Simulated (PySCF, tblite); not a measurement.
# C₅H₁₄AlAs: geometry, infrared bands and NMR shifts

Wanted: the infrared bands and NMR shifts of C₅H₁₄AlAs (`CC[C@@H]1[AsH2+][AlH2-][C@@H]1C`), by calculation.

The runs use tblite 0.8.0 and PySCF 2.14.0, with density-fitted response routines of our own; the level of theory stands in each step. All values are computed, except where a source is named. Atoms are numbered from 0 throughout.

## (1) The molecule as given

21 atoms, charge 0, multiplicity 1; geometry from: force field or distance geometry start.

Bonds of the start (Å): C0–C1 1.54, C1–C2 1.53, C2–As3 2.03, As3–Al4 2.41, Al4–C5 1.96, C5–C6 1.54, C5–C2 1.57, C0–H7 1.10, C0–H8 1.11, C0–H9 1.10, C1–H10 1.12, C1–H11 1.10, C2–H12 1.11, As3–H13 1.57, As3–H14 1.57, Al4–H15 1.59, Al4–H16 1.60, C5–H17 1.12, C6–H18 1.11, C6–H19 1.11, C6–H20 1.11.

## (2) Geometry optimisation with GFN2-xTB

The job: settings as JSON, then the geometry in Å.

```
{"job": {"kind": "relax", "xc": "GFN2-xTB", "basis": "xTB"}, "charge": 0, "multiplicity": 1}
C      2.652000    -0.306200    -0.168300
C      1.332300     0.102400     0.506200
C      0.120100    -0.563700    -0.145400
As    -0.222500     0.089400    -2.037700
Al    -2.371100    -0.124300    -0.976500
C     -1.244000    -0.383200     0.605600
C     -1.333300     0.843200     1.525000
H      2.769600    -1.402900    -0.152200
H      2.670600     0.054500    -1.215500
H      3.495000     0.148700     0.380200
H      1.390400    -0.230100     1.575200
H      1.241600     1.201100     0.497600
H      0.297400    -1.653800    -0.203000
H      0.613300    -1.135900    -2.556700
H      0.511200     1.444500    -1.764200
H     -3.142100    -1.453100    -1.399600
H     -3.174900     1.259100    -0.952400
H     -1.520500    -1.312100     1.158500
H     -1.048700     1.774700     1.000200
H     -2.369300     0.951100     1.908100
H     -0.676200     0.713600     2.414400
```

Started as:

```bash
$ OMP_NUM_THREADS=1 python probes_run.py task.json out
```

The driver reads the jobs from task.json and runs them one after another.

The log of the run:

```text
step      E/eV     max force
  0    -577.17339    2.442
  1    -577.35646    1.791
  2    -577.63329    1.011
  3    -577.75625    1.046
  4    -577.94701    1.000
  5    -578.05034    0.830
  6    -578.11977    0.628
  7    -578.16207    0.443
  8    -578.17961    0.322
  9    -578.19454    0.284
 10    -578.20546    0.233
 11    -578.21585    0.266
 12    -578.22506    0.210
 13    -578.23108    0.160
 14    -578.23469    0.131
 15    -578.23779    0.146
 16    -578.24135    0.161
 17    -578.24500    0.138
 18    -578.24809    0.117
 19    -578.25080    0.128
 20    -578.25386    0.218
 21    -578.25797    0.262
 22    -578.26294    0.226
 23    -578.26802    0.163
 24    -578.27302    0.179
 25    -578.27849    0.178
 26    -578.28508    0.231
 27    -578.29208    0.197
 28    -578.29780    0.145
 29    -578.30251    0.178
 30    -578.30787    0.199
 31    -578.31444    0.199
 32    -578.32181    0.213
 33    -578.32893    0.200
 34    -578.33480    0.140
 35    -578.33925    0.136
 36    -578.34292    0.141
 37    -578.34622    0.181
 38    -578.34982    0.160
 39    -578.35383    0.139
 40    -578.35856    0.145
 41    -578.36182    0.159
 42    -578.36694    0.139
 43    -578.37066    0.131
 44    -578.37376    0.127
 45    -578.37633    0.127
 46    -578.37964    0.148
 47    -578.38357    0.132
 48    -578.38755    0.128
 49    -578.39101    0.115
 50    -578.39408    0.119
 51    -578.39669    0.100
 52    -578.39883    0.087
 53    -578.40060    0.088
 54    -578.40233    0.090
 55    -578.40452    0.100
 56    -578.40742    0.144
 57    -578.41077    0.168
 58    -578.41370    0.133
 59    -578.41559    0.100
 60    -578.41689    0.092
 61    -578.41823    0.106
 62    -578.42005    0.140
 63    -578.42222    0.139
 64    -578.42404    0.107
 65    -578.42571    0.104
 66    -578.42727    0.089
 67    -578.42894    0.120
 68    -578.43060    0.129
 69    -578.43213    0.097
 70    -578.43338    0.068
 71    -578.43449    0.083
 72    -578.43575    0.118
 73    -578.43721    0.117
 74    -578.43851    0.077
 75    -578.43951    0.065
 76    -578.44039    0.070
 77    -578.44122    0.099
 78    -578.44197    0.088
 79    -578.44256    0.058
 80    -578.44301    0.045
 81    -578.44338    0.055
 82    -578.44395    0.065
 83    -578.44436    0.043
 84    -578.44459    0.025
 85    -578.44474    0.025
 86    -578.44491    0.044
 87    -578.44513    0.051
 88    -578.44534    0.039
 89    -578.44550    0.023
 90    -578.44564    0.022
 91    -578.44580    0.030
 92    -578.44597    0.036
 93    -578.44612    0.026
 94    -578.44625    0.027
 95    -578.44641    0.030
 96    -578.44664    0.058
 97    -578.44694    0.070
 98    -578.44722    0.051
 99    -578.44742    0.034
100    -578.44755    0.029
101    -578.44771    0.039
102    -578.44790    0.046
103    -578.44807    0.032
104    -578.44819    0.034
105    -578.44827    0.032
106    -578.44838    0.034
107    -578.44853    0.038
108    -578.44872    0.028
109    -578.44890    0.025
110    -578.44903    0.027
111    -578.44912    0.027
112    -578.44922    0.026
113    -578.44933    0.023
114    -578.44944    0.027
115    -578.44952    0.018
116    -578.44958    0.017
117    -578.44962    0.015
118    -578.44967    0.014
119    -578.44970    0.013
120    -578.44973    0.012
121    -578.44975    0.008
```

The steps of the relaxation: (not every step is listed)

```
step  energy from step 0 (eV)  largest force (eV/Å)
   0                   0.0000                2.4419
   1                  -0.1831                1.7914
   2                  -0.4599                1.0110
   3                  -0.5829                1.0459
   4                  -0.7736                1.0003
   5                  -0.8769                0.8302
   6                  -0.9464                0.6280
   7                  -0.9887                0.4432
   8                  -1.0062                0.3223
  18                  -1.0747                0.1166
  28                  -1.1244                0.1451
  38                  -1.1764                0.1600
  48                  -1.2142                0.1279
  58                  -1.2403                0.1327
  68                  -1.2572                0.1289
  78                  -1.2686                0.0883
  88                  -1.2719                0.0391
  98                  -1.2738                0.0512
 108                  -1.2753                0.0284
 116                  -1.2762                0.0171
 117                  -1.2762                0.0152
 118                  -1.2763                0.0139
 119                  -1.2763                0.0128
 120                  -1.2763                0.0118
 121                  -1.2764                0.0079
```

Close pairs (by a distance rule), those that changed most:

```
   bond  before (Å)  after (Å)  change (Å)
As3–Al4       2.406      2.681      +0.275
As3–H13       1.571      1.502      -0.070
As3–H14       1.565      1.508      -0.057
 Al4–C5       1.960      2.015      +0.055
Al4–H16       1.600      1.553      -0.047
 C2–As3       2.031      1.987      -0.044
Al4–H15       1.593      1.566      -0.028
 C1–H10       1.121      1.095      -0.026
```

The end geometry stands in the next job.

## (3) Harmonic vibrations with GFN2-xTB

The job: settings as JSON, then the geometry in Å.

```
{"job": {"kind": "ir", "xc": "GFN2-xTB", "basis": "xTB"}, "charge": 0, "multiplicity": 1}
C      2.574933    -0.608230    -0.214342
C      1.371869    -0.194913     0.623312
C      0.042938    -0.477482    -0.077110
As    -0.313002     0.561579    -1.733016
Al    -2.512469    -0.554371    -0.682473
C     -1.203387    -0.301490     0.827991
C     -1.390618     1.157092     1.270896
H      2.524024    -1.667541    -0.462326
H      2.605964    -0.034308    -1.142990
H      3.500417    -0.427509     0.328331
H      1.393173    -0.737217     1.574527
H      1.446175     0.874105     0.849063
H      0.047037    -1.535326    -0.402099
H      0.719169    -0.089029    -2.608258
H      0.630034     1.705787    -1.457006
H     -2.393180    -1.818660    -1.598210
H     -3.628134     0.494433    -0.942331
H     -1.064899    -0.916143     1.729176
H     -1.505820     1.802464     0.385531
H     -2.299167     1.254296     1.866907
H     -0.553979     1.529406     1.863957
```

The log of the run:

```text
mode    cm-1     km/mol
  1      62.4      0.13
  2      93.6      0.06
  3     140.3      1.12
  4     151.6      4.83
  5     168.5      2.12
  6     183.9      0.12
  7     204.7      0.27
  8     222.9      1.14
  9     253.6      0.03
 10     289.4      1.73
 11     308.8      4.39
 12     360.7      4.45
 13     446.1     63.26
 14     466.5     16.06
 15     537.1    363.54
 16     558.5    130.33
 17     622.7     21.92
 18     688.7     20.52
 19     725.6     98.12
 20     730.2    338.12
 21     835.3      7.21
 22     878.9     11.71
 23     938.2     24.80
 24     954.7      1.82
 25     999.9    224.65
 26    1031.5      7.26
 27    1045.4      3.39
 28    1067.2      5.79
 29    1091.7      5.38
 30    1105.9      1.17
 31    1164.8      3.33
 32    1201.6      1.33
 33    1245.9      0.29
 34    1276.8      1.47
 35    1297.1      1.42
 36    1337.9      1.70
 37    1391.5      3.09
 38    1407.8      5.12
 39    1464.9      3.09
 40    1482.3      2.54
 41    1487.5      1.54
 42    1490.9      3.34
 43    1498.2      4.57
 44    1682.6    282.53
 45    1737.7    351.93
 46    1862.9    726.59
 47    1907.0    705.79
 48    2775.6     54.57
 49    2849.2     66.77
 50    2869.5     55.68
 51    2928.8     45.91
 52    2943.2     29.10
 53    2972.8     43.45
 54    2974.6     59.66
 55    2991.3     20.70
 56    3016.2     36.16
 57    3030.5     39.70
```

The strongest bands and the atoms that carry them (share of the mass-weighted mode):

```
cm⁻¹  km/mol                                  atoms
 537   363.5            H15 35 %, H16 25 %, C2 17 %
 558   130.3  C2 26 %, H15 13 %, H16 11 %, H14 10 %
 730   338.1           H15 34 %, H16 32 %, H14 12 %
1000   224.7                     H14 48 %, H13 47 %
1683   282.5                               H15 96 %
1738   351.9                               H16 96 %
1863   726.6                               H14 98 %
1907   705.8                               H13 98 %
```

## (4) NMR shieldings: PBE0/pcSseg-1

The job, as its differences from that of step 3:

```diff
@@ -1,2 +1,2 @@
-{"job": {"kind": "ir", "xc": "GFN2-xTB", "basis": "xTB"}, "charge": 0, "multiplicity": 1}
+{"job": {"kind": "nmr", "xc": "PBE0", "basis": "pcSseg-1"}, "charge": 0, "multiplicity": 1}
 C      2.574933    -0.608230    -0.214342
```

Method: GIAO PBE0/pcSseg-1 NMR shielding, non-relativistic, gas phase.

The log of the run:

```text
coarse grid: 74192 points
cycle   1  E = -2676.2438941704  dE = -3.608e-01  |g| = 8.263e-01  |ddm| = 4.072e+00
cycle   2  E = -2676.2029946736  dE =  4.090e-02  |g| = 8.012e-01  |ddm| = 1.162e+00
cycle   3  E = -2676.3109846178  dE = -1.080e-01  |g| = 1.769e-01  |ddm| = 8.764e-01
cycle   4  E = -2676.3188844507  dE = -7.900e-03  |g| = 5.821e-02  |ddm| = 2.448e-01
cycle   5  E = -2676.3196440879  dE = -7.596e-04  |g| = 9.436e-03  |ddm| = 5.781e-02
cycle   6  E = -2676.3196662386  dE = -2.215e-05  |g| = 2.622e-03  |ddm| = 1.224e-02
cycle   7  E = -2676.3196677567  dE = -1.518e-06  |g| = 7.449e-04  |ddm| = 3.123e-03
final grid: 156216 points
cycle   8  E = -2676.3196886836  dE = -5.898e-08  |g| = 9.843e-04  |ddm| = 3.467e-03
cycle   9  E = -2676.3196884725  dE =  2.111e-07  |g| = 1.367e-03  |ddm| = 2.219e-03
cycle  10  E = -2676.3196889195  dE = -4.470e-07  |g| = 9.331e-05  |ddm| = 1.282e-03
cycle  11  E = -2676.3196889215  dE = -1.976e-09  |g| = 2.162e-05  |ddm| = 1.087e-04
cycle  12  E = -2676.3196889216  dE = -1.210e-10  |g| = 5.791e-06  |ddm| = 2.938e-05
converged SCF energy = -2676.3196889216

GIAO shielding tensors (ppm)
atom      isotropic    diamagn.    paramagn.     s11        s22        s33       span
  0 C      170.776     246.949     -76.174    159.145    167.358    185.823     26.678
  1 C      149.246     246.186     -96.940    122.984    149.727    175.028     52.044
  2 C      136.898     251.440    -114.542    117.775    138.938    153.982     36.207
  3 As    1697.272    2879.857   -1182.585   1429.848   1802.251   1859.717    429.869
  4 Al     365.322     795.011    -429.690    351.325    362.390    382.250     30.925
  5 C      160.147     248.645     -88.499    138.029    154.390    188.020     49.991
  6 C      167.666     248.370     -80.704    159.275    165.987    177.736     18.461
  7 H       30.818      30.145       0.673     26.559     28.598     37.297     10.738
  8 H       30.532      31.147      -0.615     24.908     32.323     34.364      9.456
  9 H       30.344      28.133       2.211     25.428     27.118     38.485     13.057
 10 H       30.138      31.855      -1.717     24.533     29.403     36.477     11.943
 11 H       29.863      32.552      -2.689     25.131     30.786     33.673      8.542
 12 H       28.941      35.011      -6.071     25.507     27.956     33.359      7.852
 13 H       27.949      31.400      -3.451     21.110     23.496     39.240     18.131
 14 H       28.644      31.296      -2.651     22.476     24.240     39.218     16.742
 15 H       26.726      29.563      -2.836     23.229     24.832     32.118      8.889
 16 H       26.888      28.942      -2.053     23.631     24.412     32.621      8.990
 17 H       30.512      32.324      -1.812     25.040     29.192     37.303     12.263
 18 H       30.428      31.097      -0.669     25.801     31.810     33.675      7.874
 19 H       30.033      29.274       0.759     25.554     26.873     37.672     12.118
 20 H       30.041      31.067      -1.025     24.888     28.976     36.260     11.372
```

Wall time 93 s (1 thread of Arm Neoverse N1, shared host); peak memory 1.1 GiB.

Shifts follow as δ = σ(reference) − σ, with reference shieldings (ppm) from runs at the same level and on the same kind of geometry: 1H TMS 31.72, 13C TMS 186.9, 27Al AlH4- 490.0, 75As AsH3 1989. The references are single molecules in the gas phase. Shifts against hydride references such as AlH4− lie on their own scale. Atoms listed in one row are averaged.

```
        atoms                                                     environment  σ (ppm)  δ (ppm)
           C2                                             sp3 CH bonded to As    136.9     50.0
           C1                                                         sp3 CH2    149.2     37.7
           C5                                             sp3 CH bonded to Al    160.1     26.8
           C6                                                   methyl carbon    167.7     19.3
           C0                                                   methyl carbon    170.8     16.1
          H15  hydrogen on an aluminium bonded to C, As, in a 4-membered ring    26.73     4.99
          H16  hydrogen on an aluminium bonded to C, As, in a 4-membered ring    26.89     4.83
          H13    hydrogen on an arsenic bonded to C, Al, in a 4-membered ring    27.95     3.77
          H14    hydrogen on an arsenic bonded to C, Al, in a 4-membered ring    28.64     3.07
          H12                              hydrogen on an sp3 CH bonded to As    28.94     2.78
          H11                                          hydrogen on an sp3 CH2    29.86     1.85
          H10                                          hydrogen on an sp3 CH2    30.14     1.58
H18, H19, H20                                     hydrogen on a methyl carbon    30.17     1.55
          H17                              hydrogen on an sp3 CH bonded to Al    30.51     1.21
   H7, H8, H9                                     hydrogen on a methyl carbon    30.56     1.15
          As3              arsenic bonded to C, Al, 2 H, in a 4-membered ring     1697      291
          Al4            aluminium bonded to C, As, 2 H, in a 4-membered ring    365.3    124.6
```

Charges from the same density, by scheme (e):

```
atoms  Mulliken    IAO  Hirshfeld  ESP fit
   C0     -0.26  -0.41      -0.12    -0.46
   C1     -0.18  -0.24      -0.07     0.11
   C2     -0.41  -0.24      -0.06     0.04
  As3     -0.10   0.31       0.22    -0.15
  Al4      0.78   0.55       0.36     0.69
   C5     -0.54  -0.44      -0.17    -0.41
   C6     -0.22  -0.40      -0.13    -0.06
```

Mayer bond orders: C0–C1 1.06, C1–C2 0.99, C2–As3 0.95, As3–Al4 0.18, Al4–C5 0.78, C5–C6 0.99, C5–C2 0.95.

Ring of atoms C2, As3, Al4, C5: NICS(0) -7.8, NICS(1) -3.8, NICS(1)zz -1.0 ppm (means of both faces).

## (5) Summary of results

```
                                                              quantity                                                           value
                             strongest single infrared mode (GFN2-xTB)                                           1863 cm⁻¹, 727 km/mol
                                          zero-point energy (GFN2-xTB)                                                  102.1 kcal/mol
                                13C shifts against TMS (PBE0/pcSseg-1)                                50.0, 37.7, 26.8, 19.3, 16.1 ppm
1H shifts against TMS (PBE0/pcSseg-1, means over atoms taken as alike)  4.99, 4.83, 3.77, 3.07, 2.78, 1.85, 1.58, 1.55, 1.21, 1.15 ppm
                              75As shifts against AsH3 (PBE0/pcSseg-1)                                                         291 ppm
                             27Al shifts against AlH4- (PBE0/pcSseg-1)                                                       124.6 ppm
```

In words: Relaxing lowered the energy by 1.276 eV in 121 steps; the close pair that moved most is As3–Al4, from 2.406 to 2.681 Å. All 57 modes are real, so the xTB geometry is a minimum. The strongest single mode, at 1863 cm⁻¹, moves mainly H14. Unscaled tight-binding wavenumbers are off by several per cent, some by more. Its intensities can rank the bands wrongly. At PBE0/pcSseg-1: Shielding is most anisotropic at As3 (span 430 ppm, paramagnetic term -1183 ppm). Spin-orbit coupling is left out, which matters for shieldings and couplings at and beside the heavy atoms.
